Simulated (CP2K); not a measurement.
**[SnH5]− (SMILES [H][Sn-]([H])([H])([H])[H]) at PM6**

What is the energy difference between two shapes of [SnH5]− at PM6? 

The results are computed with CP2K 2026.2.

2 further runs of the same task are left out: 2 set aside as unsound or not needed.

## (1) The system as given

The species is [SnH5]− (6 atoms), meant as a singlet with charge -1. As SMILES, `[H][Sn-]([H])([H])([H])[H]`. The shape comes from GFN2-xTB, which is rough for such elements, and wasn't checked as a minimum.

Bond lengths: Sn1–H2 1.886 Å, Sn1–H3 1.888 Å, Sn1–H4 1.783 Å, Sn1–H5 1.782 Å, Sn1–H6 1.782 Å. Angles: H2–Sn1–H3 179.8°, H2–Sn1–H4 90.0°, H2–Sn1–H5 89.9°, H2–Sn1–H6 90.0°, H3–Sn1–H4 90.0°, H3–Sn1–H5 89.9°, H3–Sn1–H6 90.2°, H4–Sn1–H5 120.0°, H4–Sn1–H6 120.0°, H5–Sn1–H6 120.0°.

## (2) Energy and gradient at PM6

File molecule.pdb:

```
HETATM    1 Sn   MOL A   1       0.000  -0.001   0.000  1.00  0.00          SN
HETATM    2 H    MOL A   1      -0.020  -0.006   1.886  1.00  0.00           H
HETATM    3 H    MOL A   1       0.020   0.011  -1.888  1.00  0.00           H
HETATM    4 H    MOL A   1       1.783   0.011   0.019  1.00  0.00           H
HETATM    5 H    MOL A   1      -0.902   1.536  -0.003  1.00  0.00           H
HETATM    6 H    MOL A   1      -0.881  -1.550  -0.014  1.00  0.00           H
END
```

File mol.inp:

```
&GLOBAL
 PROJECT_NAME mol
 RUN_TYPE ENERGY_FORCE
 PRINT_LEVEL MEDIUM
&END GLOBAL
&FORCE_EVAL
 METHOD QUICKSTEP
 &DFT
  CHARGE -1
  &QS
   METHOD PM6
   EPS_DEFAULT 1.0E-10
   &SE
    &COULOMB
     CUTOFF [angstrom] 50
     RC_RANGE [angstrom] 0
    &END COULOMB
    &EXCHANGE
     CUTOFF [angstrom] 50
     RC_RANGE [angstrom] 0
    &END EXCHANGE
   &END SE
  &END QS
  # no periodic images
  &POISSON
   PERIODIC NONE
   POISSON_SOLVER ANALYTIC
  &END POISSON
  &SCF
   SCF_GUESS ATOMIC
   EPS_SCF 1.0E-06
   MAX_SCF 80
   ADDED_MOS 8
   &DIAGONALIZATION
    ALGORITHM STANDARD
   &END DIAGONALIZATION
   &MIXING
    METHOD DIRECT_P_MIXING
    ALPHA 0.4
   &END MIXING
  &END SCF
  # extra output
  &PRINT
   &MOMENTS
    PERIODIC F
    REFERENCE COM
    MAX_MOMENT 1
   &END MOMENTS
   &MO ON
    ENERGIES T
    OCCUPATION_NUMBERS T
    NDIGITS 6
    &EACH
     QS_SCF 0
    &END EACH
    ADD_LAST NUMERIC
   &END MO
   &HIRSHFELD OFF
   &END HIRSHFELD
  &END PRINT
 &END DFT
 &SUBSYS
  &CELL
   ABC 12.7 13.1 13.8
   PERIODIC NONE
  &END CELL
  &TOPOLOGY
   COORD_FILE_NAME molecule.pdb
   COORD_FILE_FORMAT PDB
   CONN_FILE_FORMAT OFF
   &CENTER_COORDINATES
   &END CENTER_COORDINATES
  &END TOPOLOGY
 &END SUBSYS
 &PRINT
  &FORCES ON
  &END FORCES
 &END PRINT
&END FORCE_EVAL
```

Launch:

```sh
OMP_NUM_THREADS=1 cp2k.psmp -i mol.inp > mol.out 2>&1
```

The program printed:

```text
CP2K| version string:                                       CP2K version 2026.2
[...]
 GLOBAL| Method name                                                        CP2K
[...]
 GLOBAL| Run type                                                   ENERGY_FORCE
[...]
 *** WARNING in qs_environment.F:2210 :: More added MOs requested than     ***
 *** available. The full set of unoccupied MOs will be used. Use           ***
 *** 'ADDED_MOS -1' to always use all available MOs and to get rid of this ***
[...]
                             - Atoms:                                          6
[...]
                             - Spherical basis functions:                      9
[...]
 Number of electrons:                                                         10
[...]
     1 P_Mix/Diag. 0.40E+00    0.0     0.80144500        -3.1799302285 -3.18E+00
[...]
    14 DIIS/Diag.  0.21E-07    0.0     0.00000007        -5.0218330040 -2.75E-11
  *** SCF run converged in    14 steps ***
  Core-core repulsion energy [eV]:                            185.95672202447341
  Core Hamiltonian energy [eV]:                              -194.74368144337600
  Two-electron integral energy [eV]:                         -255.72813223055084
  Electronic energy [eV]:                                    -322.60774755865145
  Total energy [eV]:                                         -136.65102553417802
  Atomic reference energy [eV]:                               142.00187347838710
  Heat of formation [kcal/mol]:                               123.39349473509535
[...]
 SE_DIPOLE| Moment [Debye]          0.00265730       0.01780154      -0.00528264
 SE_DIPOLE| Derivative [a.u.]       0.00000000       0.00000000       0.00000000
 ENERGY| Total FORCE_EVAL ( QS ) energy [hartree]             -5.021833003956306
 FORCES| Atomic forces [hartree/bohr]
 FORCES|   Atom     x               y               z               |f|
 FORCES|      1  2.01008428E-04  1.71287943E-04 -1.61483597E-04   3.09549511E-04
 FORCES|      2  2.39008510E-04  2.85046946E-06 -1.93409879E-02   1.93424649E-02
 FORCES|      3 -2.04150340E-04 -2.48971641E-04  1.96659156E-02   1.96685511E-02
 FORCES|      4 -1.42302657E-02 -1.28258031E-04 -1.78937808E-04   1.42319686E-02
 FORCES|      5  7.02879715E-03 -1.19895100E-02  1.02790113E-05   1.38979295E-02
 FORCES|      6  6.96560193E-03  1.21926013E-02  5.21472928E-06   1.40420498E-02
 FORCES| Sum     6.59194921E-17 -4.16333634E-17 -7.95804395E-17
 FORCES| Total atomic force                                       1.11408091E-16
[...]
```

Wall time 0.4 s (1 thread of Arm Neoverse N1, shared host); peak memory 0.14 GiB.

## (3) The distorted shape at the same level

File molecule.pdb:

```
HETATM    1 Sn   MOL A   1      -0.030   0.050   0.045  1.00  0.00          SN
HETATM    2 H    MOL A   1      -0.096   0.028   2.002  1.00  0.00           H
HETATM    3 H    MOL A   1       0.066   0.023  -1.804  1.00  0.00           H
HETATM    4 H    MOL A   1       1.851  -0.029   0.038  1.00  0.00           H
HETATM    5 H    MOL A   1      -0.935   1.586  -0.086  1.00  0.00           H
HETATM    6 H    MOL A   1      -0.814  -1.547  -0.065  1.00  0.00           H
END
```

File job.inp:

```
&global
 project job
 run_type ENERGY_FORCE
 print_level MEDIUM
&end

&force_eval
 method QUICKSTEP
 &dft
  charge -1
  &qs
   method PM6
   eps_default 1.0E-10
   &se
    &coulomb
     cutoff [angstrom] 50
     rc_range [angstrom] 0
    &end
    &exchange
     cutoff [angstrom] 50
     rc_range [angstrom] 0
    &end
   &end
  &end
  ! no periodic images
  &poisson
   periodic NONE
   poisson_solver ANALYTIC
  &end
  &scf
   scf_guess ATOMIC
   eps_scf 1.0E-06
   max_scf 80
   added_mos 8
   &diagonalization
    algorithm STANDARD
   &end
   &mixing
    method DIRECT_P_MIXING
    alpha 0.4
   &end
  &end
  &print
   &moments
    periodic F
    reference COM
    max_moment 1
   &end
   &mo ON
    energies T
    occupation_numbers T
    ndigits 6
    &each
     qs_scf 0
    &end
    add_last NUMERIC
   &end
   &hirshfeld OFF
   &end
  &end
 &end
 &subsys
  &cell
   abc 12.8 13.1 13.8
   periodic NONE
  &end
  &topology
   coord_file_name molecule.pdb
   coord_file_format PDB
   conn_file_format OFF
   &center_coordinates
   &end
  &end
 &end
 &print
  &forces ON
  &end
 &end
&end
```

Launch:

```sh
OMP_NUM_THREADS=1 cp2k.psmp -i job.inp > job.out 2>&1
```

The program printed:

```text
CP2K| version string:                                       CP2K version 2026.2
[...]
 GLOBAL| Method name                                                        CP2K
[...]
 GLOBAL| Run type                                                   ENERGY_FORCE
[...]
 *** WARNING in qs_environment.F:2210 :: More added MOs requested than     ***
 *** available. The full set of unoccupied MOs will be used. Use           ***
 *** 'ADDED_MOS -1' to always use all available MOs and to get rid of this ***
[...]
                             - Atoms:                                          6
[...]
                             - Spherical basis functions:                      9
[...]
 Number of electrons:                                                         10
[...]
     1 P_Mix/Diag. 0.40E+00    0.0     0.80106537        -3.2082584437 -3.21E+00
[...]
    15 DIIS/Diag.  0.97E-07    0.0     0.00000020        -5.0129122759 -1.95E-12
  *** SCF run converged in    15 steps ***
  Core-core repulsion energy [eV]:                            183.38227463308769
  Core Hamiltonian energy [eV]:                              -194.22056605556378
  Two-electron integral energy [eV]:                         -251.13997751485212
  Electronic energy [eV]:                                    -319.79055481298985
  Total energy [eV]:                                         -136.40828017990216
  Atomic reference energy [eV]:                               142.00187347838710
  Heat of formation [kcal/mol]:                               128.99133603186078
[...]
 SE_DIPOLE| Moment [Debye]          0.41209824      -0.16015875      -0.01088964
 SE_DIPOLE| Derivative [a.u.]       0.00000000       0.00000000       0.00000000
 ENERGY| Total FORCE_EVAL ( QS ) energy [hartree]             -5.012912275942152
 FORCES| Atomic forces [hartree/bohr]
 FORCES|   Atom     x               y               z               |f|
 FORCES|      1  2.27547254E-02 -7.51111483E-03  3.76681732E-03   2.42566132E-02
 FORCES|      2  1.51686794E-03  1.63433579E-03 -3.17197461E-02   3.17980225E-02
 FORCES|      3 -1.14484686E-04  1.50119276E-03  1.29276172E-02   1.30149903E-02
 FORCES|      4 -3.44726394E-02  3.79546685E-03  4.22993529E-03   3.49379563E-02
 FORCES|      5  7.06316790E-03 -1.34491889E-02  5.69432855E-03   1.62232673E-02
 FORCES|      6  3.25236293E-03  1.40293084E-02  5.10104772E-03   1.52780904E-02
 FORCES| Sum    -4.16333634E-17  1.73472348E-17 -3.98986399E-17
 FORCES| Total atomic force                                       6.02176467E-17
[...]
```

It took 0.4 s on 1 thread of Arm Neoverse N1, shared host; peak memory 0.14 GiB.

## (4) Results

Level: PM6.

```
                                                  quantity           value
                                 first shape: total energy     -5.02183 Eh
                                  first shape: HOMO energy        -0.36 eV
                                  first shape: LUMO energy         7.91 eV
                                first shape: HOMO–LUMO gap         8.28 eV
    first shape: heat of formation at this unrelaxed shape  123.4 kcal/mol
                     first shape: largest force on an atom      1.011 eV/Å
                             distorted shape: total energy     -5.01291 Eh
                              distorted shape: HOMO energy        -0.40 eV
                              distorted shape: LUMO energy         7.64 eV
                            distorted shape: HOMO–LUMO gap         8.04 eV
distorted shape: heat of formation at this unrelaxed shape  129.0 kcal/mol
                 distorted shape: largest force on an atom      1.797 eV/Å
                    energy change with the atoms displaced        0.243 eV
```

**Reading.** With the atoms displaced the energy rises by 0.24 eV (5.6 kcal/mol). The first shape isn't relaxed at this level, so the change isn't measured from a minimum. The largest force (first shape) is 1.01 eV/Å: the shape isn't a stationary point for this species at this level.
